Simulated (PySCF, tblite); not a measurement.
# C7H4BrF3: changes of charge

Wanted: changes of charge for C7H4BrF3 (`FC(F)(F)c1ccccc1Br`).

Programs: tblite 0.8.0 and PySCF 2.14.0, with routines of our own; each step states its level. All values are computed. Atoms count from 0.

## (1) The starting structure

15 atoms, charge 0, multiplicity 1; geometry from: start built from the parent or by distance geometry.

## (2) Geometry optimisation with GFN2-xTB

What the job is given:

```
{"job": {"kind": "relax", "xc": "GFN2-xTB", "basis": "xTB"}, "charge": 0, "multiplicity": 1}
F     -2.563400     0.339800     1.102500
C     -2.123400    -0.337300    -0.042000
F     -2.709800     0.156600    -1.138800
F     -2.379200    -1.671100     0.168800
C     -0.632200    -0.133700    -0.002900
C      0.176100    -1.242300     0.057500
C      1.553700    -1.036400     0.059700
C      2.087500     0.242200     0.001400
C      1.234000     1.301600    -0.083600
C     -0.160000     1.158200    -0.084900
Br    -1.297200     2.685400    -0.208100
H     -0.261800    -2.255200     0.124600
H      2.250000    -1.859000     0.148000
H      3.168100     0.333600    -0.005500
H      1.648800     2.333700    -0.140500
```

Launch:

```bash
OMP_NUM_THREADS=1 python redox_run.py task.json out
```

This one command runs all jobs of the session in turn.

Log:

```text
step      E/eV     max force
  0    -960.29724    2.338
  1    -960.50248    1.094
  2    -960.60084    0.790
  3    -960.65039    0.687
  4    -960.66963    0.319
  5    -960.68117    0.342
  6    -960.69237    0.276
  7    -960.69912    0.203
  8    -960.70314    0.126
  9    -960.70538    0.109
 10    -960.70688    0.096
 11    -960.70776    0.064
 12    -960.70821    0.044
 13    -960.70851    0.041
 14    -960.70883    0.046
 15    -960.70916    0.046
 16    -960.70943    0.036
 17    -960.70959    0.036
 18    -960.70971    0.035
 19    -960.70983    0.029
 20    -960.70993    0.028
 21    -960.71003    0.025
 22    -960.71010    0.025
 23    -960.71018    0.026
 24    -960.71024    0.021
 25    -960.71027    0.015
 26    -960.71030    0.016
 27    -960.71034    0.021
 28    -960.71039    0.025
 29    -960.71043    0.022
 30    -960.71046    0.014
 31    -960.71050    0.014
 32    -960.71053    0.021
 33    -960.71057    0.020
 34    -960.71060    0.014
 35    -960.71064    0.016
 36    -960.71067    0.019
 37    -960.71070    0.015
 38    -960.71072    0.009
```

Along the way: (not every step is listed)

| step | energy from step 0 (eV) | largest force (eV/Å) |
| --- | --- | --- |
| 0 | 0.0000 | 2.3383 |
| 1 | -0.2052 | 1.0938 |
| 2 | -0.3036 | 0.7902 |
| 3 | -0.3532 | 0.6866 |
| 4 | -0.3724 | 0.3193 |
| 5 | -0.3839 | 0.3424 |
| 6 | -0.3951 | 0.2757 |
| 7 | -0.4019 | 0.2033 |
| 8 | -0.4059 | 0.1260 |
| 10 | -0.4096 | 0.0956 |
| 12 | -0.4110 | 0.0442 |
| 14 | -0.4116 | 0.0461 |
| 16 | -0.4122 | 0.0360 |
| 18 | -0.4125 | 0.0354 |
| 20 | -0.4127 | 0.0277 |
| 22 | -0.4129 | 0.0253 |
| 24 | -0.4130 | 0.0210 |
| 26 | -0.4131 | 0.0162 |
| 28 | -0.4131 | 0.0253 |
| 30 | -0.4132 | 0.0136 |
| 32 | -0.4133 | 0.0213 |
| 33 | -0.4133 | 0.0201 |
| 34 | -0.4134 | 0.0145 |
| 35 | -0.4134 | 0.0156 |
| 36 | -0.4134 | 0.0193 |
| 37 | -0.4135 | 0.0154 |
| 38 | -0.4135 | 0.0092 |

Close pairs (by a distance rule), those that changed most:

| bond | before (Å) | after (Å) | change (Å) |
| --- | --- | --- | --- |
| F0–C1 | 1.401 | 1.342 | -0.058 |
| C8–H14 | 1.114 | 1.079 | -0.035 |
| C1–F3 | 1.374 | 1.341 | -0.033 |
| C5–H11 | 1.106 | 1.079 | -0.027 |
| C7–C8 | 1.363 | 1.383 | +0.020 |
| C4–C5 | 1.373 | 1.390 | +0.016 |
| C4–C9 | 1.378 | 1.393 | +0.015 |
| C8–C9 | 1.401 | 1.387 | -0.014 |

The next job starts from the end point, and lists it.

## (3) Vibrational analysis with GFN2-xTB

What the job is given:

```
{"job": {"kind": "ir", "xc": "GFN2-xTB", "basis": "xTB"}, "charge": 0, "multiplicity": 1}
F     -2.733664     0.269519     1.054287
C     -2.136130    -0.342035     0.019494
F     -2.732386     0.109520    -1.095081
F     -2.462539    -1.639125     0.116579
C     -0.645275    -0.128709     0.004966
C      0.207493    -1.223143     0.080981
C      1.578414    -1.041266     0.068938
C      2.106852     0.236179    -0.016474
C      1.268139     1.332898    -0.091615
C     -0.107185     1.153174    -0.083399
Br    -1.218457     2.687620    -0.195226
H     -0.210616    -2.215249     0.149267
H      2.230417    -1.898024     0.126029
H      3.175649     0.382868    -0.025928
H      1.670462     2.331752    -0.156643
```

Log:

```text
mode    cm-1     km/mol
  1      44.2      0.00
  2      97.1      0.03
  3     114.8      0.95
  4     159.2      0.48
  5     242.6      0.74
  6     250.7      4.76
  7     303.8      0.23
  8     373.5      9.55
  9     395.9      3.81
 10     415.8      0.35
 11     455.8      5.48
 12     528.4      2.26
 13     554.3      4.79
 14     600.9     22.62
 15     641.6      6.01
 16     682.6      5.06
 17     742.5      0.05
 18     781.7     39.09
 19     884.9      0.08
 20     919.7      1.06
 21     930.7      0.03
 22     972.3     25.96
 23    1047.3    274.15
 24    1060.1    201.77
 25    1081.6     89.83
 26    1099.5     14.41
 27    1153.9     20.57
 28    1180.3      3.84
 29    1239.9     83.64
 30    1258.0     60.20
 31    1317.1      3.90
 32    1413.0     33.85
 33    1448.1     14.99
 34    1573.5     29.89
 35    1581.4     28.73
 36    3098.0      5.93
 37    3105.0      5.78
 38    3109.4      7.19
 39    3115.9      9.82
ZPE 239.103  H(298)-E 267.176  G(298)-E 144.730 kJ/mol  S 410.69 J/(mol K)
```

The strongest bands and the atoms that carry them (share of the mass-weighted mode):

| cm⁻¹ | km/mol | atoms |
| --- | --- | --- |
| 782 | 39.1 | H12 26 %, H13 24 %, H14 15 %, H11 13 % |
| 1047 | 274.1 | C1 74 %, F0 12 %, F2 12 % |
| 1060 | 201.8 | C1 69 %, F3 13 % |
| 1082 | 89.8 | C1 25 %, C9 21 %, C5 11 % |
| 1240 | 83.6 | H14 33 %, C1 20 %, C4 16 % |
| 1258 | 60.2 | H11 35 %, C4 20 %, C1 14 % |
| 1413 | 33.9 | C4 18 %, H13 15 %, C7 14 %, C8 12 % |
| 1574 | 29.9 | C7 31 %, C4 22 %, C6 18 %, C9 12 % |

## (4) Optimising the geometry at PBE0-D3(BJ)/def2-SVP

Settings changed since step 3:

```diff
@@ -1,2 +1,2 @@
-{"job": {"kind": "ir", "xc": "GFN2-xTB", "basis": "xTB"}, "charge": 0, "multiplicity": 1}
+{"job": {"xc": "PBE0", "basis": "def2-SVP", "d3": "d3bj", "grid": 1, "kind": "geom"}, "charge": 0, "multiplicity": 1}
 F     -2.733664     0.269519     1.054287
```

Log:

```text
step   0  E = -3141.23628291  max force = 0.018637
step   1  E = -3141.23729330  max force = 0.007663
step   2  E = -3141.23749141  max force = 0.002591
step   3  E = -3141.23759217  max force = 0.004804
step   4  E = -3141.23777710  max force = 0.002106
step   5  E = -3141.23783328  max force = 0.001342
step   6  E = -3141.23783484  max force = 0.001945
step   7  E = -3141.23786188  max force = 0.000298
step   8  E = -3141.23786325  max force = 0.000386
optimisation converged
```

Wall time 3.6 min (1 thread of Arm Neoverse V1, shared host); peak memory 0.93 GiB.

Along the way:

| step | energy from step 0 (eV) | largest force component (eV/Å) |
| --- | --- | --- |
| 0 | 0.0000 | 0.9584 |
| 1 | -0.0275 | 0.3940 |
| 2 | -0.0329 | 0.1332 |
| 3 | -0.0356 | 0.2470 |
| 4 | -0.0407 | 0.1083 |
| 5 | -0.0422 | 0.0690 |
| 6 | -0.0422 | 0.1000 |
| 7 | -0.0430 | 0.0153 |
| 8 | -0.0430 | 0.0198 |

Close pairs (by a distance rule), those that changed most:

| bond | before (Å) | after (Å) | change (Å) |
| --- | --- | --- | --- |
| C6–H12 | 1.078 | 1.092 | +0.013 |
| C7–H13 | 1.079 | 1.092 | +0.013 |
| C9–Br10 | 1.898 | 1.885 | -0.013 |
| C8–H14 | 1.079 | 1.091 | +0.012 |
| C5–H11 | 1.079 | 1.090 | +0.012 |
| C4–C9 | 1.393 | 1.403 | +0.010 |
| C7–C8 | 1.383 | 1.392 | +0.010 |
| F0–C1 | 1.342 | 1.333 | -0.009 |

The final coordinates are the input of the step that follows.

| at the end point | value |
| --- | --- |
| point group (found at 0.08 Å tolerance) | Cs |
| rotational constants (GHz, main isotopes) | 0.939, 0.828, 0.477 |
| dipole moment (D) | 3.19 |

## (5) Single point (C7H4BrF3): wB97X-D3(BJ)/ma-def2-SVP

Geometry: PBE0-D3(BJ)/def2-SVP.

What the job is given:

```
{"job": {"kind": "sp", "xc": "wB97X", "basis": "ma-def2-SVP", "d3": "d3bj", "grid": 2}, "charge": 0, "multiplicity": 1}
F     -2.734551     0.108349     1.107152
C     -2.146496    -0.419402     0.033308
F     -2.759266     0.072370    -1.044599
F     -2.387279    -1.734325     0.059166
C     -0.661943    -0.137807     0.010597
C      0.229727    -1.212450     0.006047
C      1.604985    -1.002308    -0.018703
C      2.104568     0.296684    -0.038554
C      1.230837     1.380612    -0.034052
C     -0.146757     1.166754    -0.010187
Br    -1.262741     2.686170    -0.006909
H     -0.171793    -2.226171     0.021961
H      2.284447    -1.856706    -0.022384
H      3.181971     0.475564    -0.058039
H      1.611330     2.403067    -0.049480
```

Log:

```text
coarse grid: 69384 points
cycle   1  E = -3142.0009380935  dE =  1.405e+00  |g| = 9.629e-01  |ddm| = 1.220e+01
cycle   2  E = -3142.0181062835  dE = -1.717e-02  |g| = 1.020e+00  |ddm| = 6.170e+00
cycle   3  E = -3142.1929051100  dE = -1.748e-01  |g| = 8.162e-02  |ddm| = 3.147e+00
cycle   4  E = -3142.1942908750  dE = -1.386e-03  |g| = 3.613e-02  |ddm| = 5.071e-01
cycle   5  E = -3142.1946246649  dE = -3.338e-04  |g| = 1.103e-02  |ddm| = 3.009e-01
cycle   6  E = -3142.1946583439  dE = -3.368e-05  |g| = 2.918e-03  |ddm| = 8.761e-02
cycle   7  E = -3142.1946614191  dE = -3.075e-06  |g| = 8.215e-04  |ddm| = 4.810e-02
final grid: 147832 points
cycle   8  E = -3142.1946599829  dE = -2.407e-07  |g| = 7.518e-04  |ddm| = 1.677e-02
cycle   9  E = -3142.1946600085  dE = -2.557e-08  |g| = 7.335e-04  |ddm| = 6.675e-03
cycle  10  E = -3142.1946601349  dE = -1.264e-07  |g| = 8.031e-05  |ddm| = 2.609e-03
cycle  11  E = -3142.1946601385  dE = -3.552e-09  |g| = 4.320e-05  |ddm| = 1.258e-03
converged SCF energy = -3142.1946601385
```

Run time: 26 s. Hardware: 1 thread of Arm Neoverse V1, shared host; peak memory 1.4 GiB.

## (6) Single point (C7H4BrF3+ (doublet)): wB97X-D3(BJ)/ma-def2-SVP

Geometry: PBE0-D3(BJ)/def2-SVP, that of another charge or spin state.

Settings changed since step 5:

```diff
@@ -1,2 +1,2 @@
-{"job": {"kind": "sp", "xc": "wB97X", "basis": "ma-def2-SVP", "d3": "d3bj", "grid": 2}, "charge": 0, "multiplicity": 1}
+{"job": {"kind": "sp", "xc": "wB97X", "basis": "ma-def2-SVP", "d3": "d3bj", "grid": 2}, "charge": 1, "multiplicity": 2}
 F     -2.734551     0.108349     1.107152
```

Log:

```text
final grid: 147832 points
cycle   1  E = -3141.8321807948  dE = -1.878e-02  |g| = 1.401e-01  |ddm| = 1.801e+00
cycle   2  E = -3141.8333709160  dE = -1.190e-03  |g| = 1.331e-01  |ddm| = 1.518e+00
cycle   3  E = -3141.8419620625  dE = -8.591e-03  |g| = 2.280e-02  |ddm| = 5.934e-01
cycle   4  E = -3141.8422500897  dE = -2.880e-04  |g| = 6.776e-03  |ddm| = 1.064e-01
cycle   5  E = -3141.8423737807  dE = -1.237e-04  |g| = 4.119e-03  |ddm| = 4.020e-02
cycle   6  E = -3141.8424247331  dE = -5.095e-05  |g| = 2.509e-03  |ddm| = 3.200e-02
cycle   7  E = -3141.8424469206  dE = -2.219e-05  |g| = 1.526e-03  |ddm| = 2.025e-02
cycle   8  E = -3141.8424602587  dE = -1.334e-05  |g| = 5.886e-04  |ddm| = 2.392e-02
cycle   9  E = -3141.8424620551  dE = -1.796e-06  |g| = 3.560e-04  |ddm| = 7.053e-03
cycle  10  E = -3141.8424623967  dE = -3.416e-07  |g| = 1.528e-04  |ddm| = 3.362e-03
cycle  11  E = -3141.8424624905  dE = -9.381e-08  |g| = 7.442e-05  |ddm| = 1.746e-03
cycle  12  E = -3141.8424625047  dE = -1.421e-08  |g| = 5.641e-05  |ddm| = 4.506e-04
cycle  13  E = -3141.8424625176  dE = -1.293e-08  |g| = 3.520e-05  |ddm| = 6.371e-04
cycle  14  E = -3141.8424625248  dE = -7.203e-09  |g| = 2.466e-05  |ddm| = 3.035e-04
converged SCF energy = -3141.8424625248
```

Run time: 58 s. Hardware: 1 thread of Arm Neoverse V1, shared host; peak memory 1.5 GiB.

## (7) Relaxing the molecule with GFN2-xTB

This step treats C₇H₄BrF₃+ (doublet), labelled `FC(F)(F)[C]1C=CC=CC1=[Br+]` (the label fixes atoms and charge, not where charge and spin sit).

What the job is given:

```
{"job": {"kind": "relax", "xc": "GFN2-xTB", "basis": "xTB"}, "charge": 1, "multiplicity": 2}
F     -2.718300     0.102200     1.101900
C     -2.157200    -0.410700     0.010300
F     -2.741800     0.064800    -1.041400
F     -2.389800    -1.719700     0.038600
C     -0.665200    -0.141600     0.021900
C      0.218700    -1.214200    -0.002700
C      1.605400    -0.996500    -0.029700
C      2.116000     0.305700    -0.033500
C      1.239800     1.373800    -0.035300
C     -0.156100     1.164100    -0.004900
Br    -1.269700     2.682200    -0.013800
H     -0.180200    -2.232900     0.021800
H      2.273300    -1.854400    -0.005800
H      3.189400     0.473600    -0.066900
H      1.603900     2.420000    -0.049000
```

Log:

```text
step      E/eV     max force
  0    -946.14338    1.427
  1    -946.19680    0.354
  2    -946.20396    0.184
  3    -946.20813    0.150
  4    -946.21020    0.119
  5    -946.21205    0.122
  6    -946.21337    0.097
  7    -946.21463    0.090
  8    -946.21583    0.087
  9    -946.21685    0.084
 10    -946.21746    0.078
 11    -946.21786    0.068
 12    -946.21827    0.053
 13    -946.21876    0.061
 14    -946.21921    0.045
 15    -946.21950    0.040
 16    -946.21967    0.028
 17    -946.21978    0.021
 18    -946.21984    0.015
 19    -946.21987    0.010
 20    -946.21988    0.009
```

The steps of the relaxation:

| step | energy from step 0 (eV) | largest force (eV/Å) |
| --- | --- | --- |
| 0 | 0.0000 | 1.4272 |
| 1 | -0.0534 | 0.3537 |
| 2 | -0.0606 | 0.1836 |
| 3 | -0.0648 | 0.1503 |
| 4 | -0.0668 | 0.1188 |
| 5 | -0.0687 | 0.1223 |
| 6 | -0.0700 | 0.0966 |
| 7 | -0.0713 | 0.0904 |
| 8 | -0.0725 | 0.0865 |
| 9 | -0.0735 | 0.0835 |
| 10 | -0.0741 | 0.0781 |
| 11 | -0.0745 | 0.0675 |
| 12 | -0.0749 | 0.0533 |
| 13 | -0.0754 | 0.0606 |
| 14 | -0.0758 | 0.0452 |
| 15 | -0.0761 | 0.0397 |
| 16 | -0.0763 | 0.0285 |
| 17 | -0.0764 | 0.0207 |
| 18 | -0.0765 | 0.0150 |
| 19 | -0.0765 | 0.0102 |
| 20 | -0.0765 | 0.0088 |

Close pairs (by a distance rule), those that changed most:

| bond | before (Å) | after (Å) | change (Å) |
| --- | --- | --- | --- |
| C1–F2 | 1.294 | 1.336 | +0.042 |
| C8–H14 | 1.108 | 1.080 | -0.027 |
| C4–C9 | 1.402 | 1.416 | +0.014 |
| C4–C5 | 1.390 | 1.377 | -0.013 |
| C5–H11 | 1.094 | 1.082 | -0.012 |
| C1–C4 | 1.516 | 1.526 | +0.010 |
| C1–F3 | 1.330 | 1.323 | -0.007 |
| C9–Br10 | 1.883 | 1.876 | -0.007 |

The end geometry stands in the next job.

## (8) Harmonic vibrations with GFN2-xTB

What the job is given:

```
{"job": {"kind": "ir", "xc": "GFN2-xTB", "basis": "xTB"}, "charge": 1, "multiplicity": 2}
F     -2.711361     0.148943     1.102122
C     -2.159098    -0.417833     0.026194
F     -2.733935     0.123117    -1.051406
F     -2.445240    -1.708873     0.045135
C     -0.652533    -0.173799     0.006681
C      0.229417    -1.231064     0.003077
C      1.616422    -0.994824    -0.018052
C      2.110574     0.312273    -0.039882
C      1.242003     1.380641    -0.034918
C     -0.152967     1.151146    -0.011599
Br    -1.310419     2.626974    -0.011242
H     -0.146345    -2.246049     0.017638
H      2.295644    -1.836298    -0.014149
H      3.177398     0.485185    -0.058954
H      1.608651     2.396841    -0.049144
```

Log:

```text
mode    cm-1     km/mol
  1      43.2      0.00
  2      77.1      0.25
  3     115.0      2.72
  4     132.9      0.04
  5     237.0      1.39
  6     248.4      9.27
  7     250.5      1.52
  8     280.6      0.34
  9     367.8     13.07
 10     392.1      4.94
 11     412.4      0.09
 12     488.8     16.39
 13     526.2      2.12
 14     583.0     13.45
 15     628.8      0.20
 16     632.8      8.48
 17     734.4      5.10
 18     739.4     46.31
 19     789.4      4.27
 20     896.6     11.88
 21     915.7      0.01
 22     952.8     28.04
 23    1032.7     14.33
 24    1057.0     19.00
 25    1058.5    242.72
 26    1093.5     96.69
 27    1135.9     73.23
 28    1145.8     11.75
 29    1179.0    249.11
 30    1219.9     56.19
 31    1300.5     27.52
 32    1343.7     64.34
 33    1381.6      3.44
 34    1431.8      5.09
 35    1547.2     19.98
 36    3069.4     22.37
 37    3078.4      9.78
 38    3085.8     47.60
 39    3092.5     48.10
ZPE 231.467  H(298)-E 260.930  G(298)-E 134.121 kJ/mol  S 425.32 J/(mol K)
```

The strongest bands and the atoms that carry them (share of the mass-weighted mode):

| cm⁻¹ | km/mol | atoms |
| --- | --- | --- |
| 1058 | 242.7 | C1 72 %, F0 13 %, F2 13 % |
| 1094 | 96.7 | C1 36 %, H12 13 %, C8 12 % |
| 1136 | 73.2 | C1 34 %, H13 22 % |
| 1179 | 249.1 | C1 33 %, H14 31 %, C4 14 % |
| 1220 | 56.2 | H11 38 %, H14 17 %, C4 13 % |
| 1344 | 64.3 | C4 28 %, H11 13 %, C5 11 % |
| 3086 | 47.6 | H12 48 %, H14 31 % |
| 3092 | 48.1 | H14 52 %, H13 28 %, H12 11 % |

## (9) Relaxing the molecule at PBE0-D3(BJ)/def2-SVP

This step treats C₇H₄BrF₃+ (doublet), labelled `FC(F)(F)[C]1C=CC=CC1=[Br+]` (the label fixes atoms and charge, not where charge and spin sit).

Settings changed since step 8:

```diff
@@ -1,2 +1,2 @@
-{"job": {"kind": "ir", "xc": "GFN2-xTB", "basis": "xTB"}, "charge": 1, "multiplicity": 2}
+{"job": {"xc": "PBE0", "basis": "def2-SVP", "d3": "d3bj", "grid": 1, "kind": "geom"}, "charge": 1, "multiplicity": 2}
 F     -2.711361     0.148943     1.102122
```

Log:

```text
step   0  E = -3140.90017349  max force = 0.018040
step   1  E = -3140.90114882  max force = 0.011704
step   2  E = -3140.90252281  max force = 0.005612
step   3  E = -3140.90269241  max force = 0.006887
step   4  E = -3140.90330793  max force = 0.001124
step   5  E = -3140.90335920  max force = 0.001363
step   6  E = -3140.90336995  max force = 0.002023
step   7  E = -3140.90340842  max force = 0.000472
step   8  E = -3140.90341211  max force = 0.000789
step   9  E = -3140.90342008  max force = 0.000732
step  10  E = -3140.90342084  max force = 0.001109
step  11  E = -3140.90342831  max force = 0.001220
step  12  E = -3140.90345007  max force = 0.000552
step  13  E = -3140.90345926  max force = 0.000362
optimisation converged
```

It took 9.8 min on 1 thread of Arm Neoverse V1, shared host; peak memory 1.1 GiB.

Relaxation path:

| step | energy from step 0 (eV) | largest force component (eV/Å) |
| --- | --- | --- |
| 0 | 0.0000 | 0.9277 |
| 1 | -0.0265 | 0.6018 |
| 2 | -0.0639 | 0.2886 |
| 3 | -0.0685 | 0.3541 |
| 4 | -0.0853 | 0.0578 |
| 5 | -0.0867 | 0.0701 |
| 6 | -0.0870 | 0.1040 |
| 7 | -0.0880 | 0.0243 |
| 8 | -0.0881 | 0.0406 |
| 9 | -0.0883 | 0.0376 |
| 10 | -0.0884 | 0.0570 |
| 11 | -0.0886 | 0.0627 |
| 12 | -0.0892 | 0.0284 |
| 13 | -0.0894 | 0.0186 |

Close pairs (by a distance rule), those that changed most:

| bond | before (Å) | after (Å) | change (Å) |
| --- | --- | --- | --- |
| C9–Br10 | 1.876 | 1.822 | -0.053 |
| C4–C9 | 1.416 | 1.432 | +0.016 |
| C8–C9 | 1.414 | 1.430 | +0.016 |
| C6–H12 | 1.081 | 1.093 | +0.012 |
| C8–H14 | 1.080 | 1.092 | +0.012 |
| C5–C6 | 1.407 | 1.419 | +0.012 |
| C7–H13 | 1.081 | 1.092 | +0.011 |
| C6–C7 | 1.398 | 1.408 | +0.011 |

The end geometry stands in the next job.

| at the end point | value |
| --- | --- |
| point group (found at 0.08 Å tolerance) | Cs |
| rotational constants (GHz, main isotopes) | 0.934, 0.851, 0.483 |
| ⟨S²⟩ | 0.764 |

## (10) Single point (C7H4BrF3): wB97X-D3(BJ)/ma-def2-SVP

Geometry: PBE0-D3(BJ)/def2-SVP, that of another charge or spin state.

What the job is given:

```
{"job": {"kind": "sp", "xc": "wB97X", "basis": "ma-def2-SVP", "d3": "d3bj", "grid": 2}, "charge": 0, "multiplicity": 1}
F     -2.655767    -0.235350     1.260820
C     -2.146009    -0.591759     0.089276
F     -2.812683     0.029697    -0.874874
F     -2.295062    -1.895202    -0.061925
C     -0.669459    -0.214962     0.024636
C      0.278606    -1.187907    -0.183993
C      1.656035    -0.855267    -0.254745
C      2.091907     0.476796    -0.115370
C      1.163839     1.470362     0.093554
C     -0.225254     1.139287     0.164815
Br    -1.393095     2.510562     0.441367
H     -0.034756    -2.227831    -0.296333
H      2.386259    -1.652153    -0.420461
H      3.155387     0.717814    -0.171814
H      1.464602     2.514192     0.207941
```

Log:

```text
coarse grid: 69384 points
cycle   1  E = -3141.9995216389  dE =  1.415e+00  |g| = 9.534e-01  |ddm| = 1.191e+01
cycle   2  E = -3142.0226987627  dE = -2.318e-02  |g| = 9.891e-01  |ddm| = 5.496e+00
cycle   3  E = -3142.1863156125  dE = -1.636e-01  |g| = 8.122e-02  |ddm| = 2.877e+00
cycle   4  E = -3142.1876736415  dE = -1.358e-03  |g| = 3.617e-02  |ddm| = 4.511e-01
cycle   5  E = -3142.1880054935  dE = -3.319e-04  |g| = 1.106e-02  |ddm| = 2.714e-01
cycle   6  E = -3142.1880386675  dE = -3.317e-05  |g| = 2.747e-03  |ddm| = 7.301e-02
cycle   7  E = -3142.1880413753  dE = -2.708e-06  |g| = 7.715e-04  |ddm| = 4.239e-02
final grid: 147832 points
cycle   8  E = -3142.1880143359  dE = -2.110e-07  |g| = 7.216e-04  |ddm| = 1.203e-02
cycle   9  E = -3142.1880143603  dE = -2.433e-08  |g| = 7.008e-04  |ddm| = 5.566e-03
cycle  10  E = -3142.1880144738  dE = -1.135e-07  |g| = 7.916e-05  |ddm| = 2.133e-03
cycle  11  E = -3142.1880144773  dE = -3.542e-09  |g| = 4.320e-05  |ddm| = 9.521e-04
converged SCF energy = -3142.1880144773
```

Run time: 27 s. Hardware: 1 thread of Arm Neoverse V1, shared host; peak memory 1.4 GiB.

## (11) Single point (C7H4BrF3+ (doublet), FC(F)(F)[C]1C=CC=CC1=[Br+]): wB97X-D3(BJ)/ma-def2-SVP

Geometry: PBE0-D3(BJ)/def2-SVP.

Settings changed since step 10:

```diff
@@ -1,2 +1,2 @@
-{"job": {"kind": "sp", "xc": "wB97X", "basis": "ma-def2-SVP", "d3": "d3bj", "grid": 2}, "charge": 0, "multiplicity": 1}
+{"job": {"kind": "sp", "xc": "wB97X", "basis": "ma-def2-SVP", "d3": "d3bj", "grid": 2}, "charge": 1, "multiplicity": 2}
 F     -2.655767    -0.235350     1.260820
```

Log:

```text
final grid: 147832 points
cycle   1  E = -3141.8379220961  dE = -1.818e-02  |g| = 1.462e-01  |ddm| = 1.747e+00
cycle   2  E = -3141.8393161703  dE = -1.394e-03  |g| = 1.390e-01  |ddm| = 1.315e+00
cycle   3  E = -3141.8489034588  dE = -9.587e-03  |g| = 2.163e-02  |ddm| = 5.634e-01
cycle   4  E = -3141.8491698454  dE = -2.664e-04  |g| = 6.830e-03  |ddm| = 1.004e-01
cycle   5  E = -3141.8492959705  dE = -1.261e-04  |g| = 4.164e-03  |ddm| = 3.668e-02
cycle   6  E = -3141.8493402237  dE = -4.425e-05  |g| = 2.403e-03  |ddm| = 2.534e-02
cycle   7  E = -3141.8493597573  dE = -1.953e-05  |g| = 1.271e-03  |ddm| = 1.742e-02
cycle   8  E = -3141.8493686691  dE = -8.912e-06  |g| = 5.197e-04  |ddm| = 1.685e-02
cycle   9  E = -3141.8493698466  dE = -1.177e-06  |g| = 3.134e-04  |ddm| = 4.312e-03
cycle  10  E = -3141.8493700918  dE = -2.452e-07  |g| = 1.319e-04  |ddm| = 2.098e-03
cycle  11  E = -3141.8493701510  dE = -5.922e-08  |g| = 5.795e-05  |ddm| = 1.047e-03
cycle  12  E = -3141.8493701569  dE = -5.850e-09  |g| = 3.911e-05  |ddm| = 4.541e-04
converged SCF energy = -3141.8493701569
```

It took 54 s on 1 thread of Arm Neoverse V1, shared host; peak memory 1.4 GiB.

(Part 1 of 2 ends here.)
